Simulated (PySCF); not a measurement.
# C7H5FO: the cost of one run

Computed with PySCF 2.14.0 and routines of our own; the level stands in each step. Atoms count from 0.

## 1. The system as given

14 atoms, charge 0, multiplicity 1; geometry from: GFN2-xTB.

## 2. Geometry optimisation at PBE0/def2-SV(P)

What the job is given:

```
{"job": {"xc": "PBE0", "basis": "def2-SV(P)", "grid": 1, "kind": "geom"}, "charge": 0, "multiplicity": 1}
O     -1.498845     2.496573    -0.013206
C     -0.872109     1.447060    -0.009080
C     -1.586105     0.183808    -0.203426
C     -1.158357    -1.096318    -0.246028
C      0.156387    -1.622747    -0.106151
C      1.308378    -0.944826     0.105332
C      1.464342     0.461950     0.234201
F      2.753826     0.821470     0.438136
C      0.572748     1.472795     0.189614
H     -2.648837     0.355713    -0.333709
H     -1.920964    -1.849261    -0.409656
H      0.229918    -2.699861    -0.179132
H      2.232589    -1.501088     0.190995
H      0.966350     2.474259     0.319943
```

Launch:

```
OMP_NUM_THREADS=1 python excited_run.py task.json out
```

One launch serves the whole session: the jobs run in the order shown.

**Question.** How long does this first job take on 1 thread of Arm Neoverse V1, shared host, and how much memory does it need?

About 36 s, with a peak of 0.62 GiB.
